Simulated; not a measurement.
Runs of the program on HPbNO4. The typed cell holds 7 atoms: a = 3.857 Å, b = 4.338 Å, c = 5.984 Å, α = 81.87°, β = 83.26°, γ = 87.68°. The cell was built by a generator and needn't be a form met in nature.

```csv
task,level,cell,k mesh,cutoff (eV),points for each segment of the path,mesh quality,gap on the mesh (eV),pressure (GPa),relaxed volume (Å³/atom),largest force (eV/Å)
relaxation of cell and atoms,r2SCAN,relaxed,5 × 5 × 4,500,-,not flagged,0.69,0.0,(c),0.01
band structure,r2SCAN,as given,7 × 6 × 5,500,10,not flagged,0.41,-4.2,-,(b)
relaxation of cell and atoms,LDA,relaxed,5 × 5 × 4,420,-,not flagged,0.80,0.0,11.54,0.01
single point,PBE0,as given,3 × 3 × 2,420,-,coarse,(a),-6.6,-,1.46
relaxation of cell and atoms,r2SCAN+D4,relaxed,5 × 5 × 4,500,-,not flagged,0.82,0.0,12.09,-
```

Alike in all rows: potentials or basis built-in PAW; no spin polarisation; smearing fermi-dirac 0.05 eV.

Task: Estimate the missing entries.

Result: (a) 1.39; (b) 0.58; (c) 12.37.

Caveats: some runs use coarse meshes; spin-orbit coupling is left out, which as a rule narrows the gap of such compounds by several tenths of an eV; the PAW data sets come from PBE, with cores solved anew for the run's functional, which leaves a small shift of forces and pressure; odd divisions of the mesh miss points on the zone boundary, where band edges often lie, so the gap on the mesh can be too wide (some runs); the plane-wave basis is chosen anew once the cell has moved, so the energies of steps on either side of that aren't comparable (some runs); the k mesh misses the band edges, so the gap on the mesh is wider than the one along the path (some runs); the volume moved by over 15 % (some runs); forces of over 1 eV/Å show positions far from the minimum, so gaps and moduli don't describe the material at rest (some runs).

A k mesh can miss the band edges, and the runs leave out spin-orbit coupling on Pb.

Runs at the PBE level aren't shown here.

Wall time of the runs with 7 atoms in the input: r2SCAN band structure, 11 s; PBE0 single point, 13 s; r2SCAN+D4 cell relaxation, 64 s; r2SCAN cell relaxation, 80 s; LDA cell relaxation, 96 s. They ran on 8 threads of various AMD EPYC and Intel Xeon processors. Launch command: `dft run input.yaml --threads 8 --pin off --max-ram 20480MiB --backend cpu --events-out ev --progress --plain --runs-dir out`. This isn't a like-for-like benchmark. The hosts were shared with other jobs. The program was a development build.
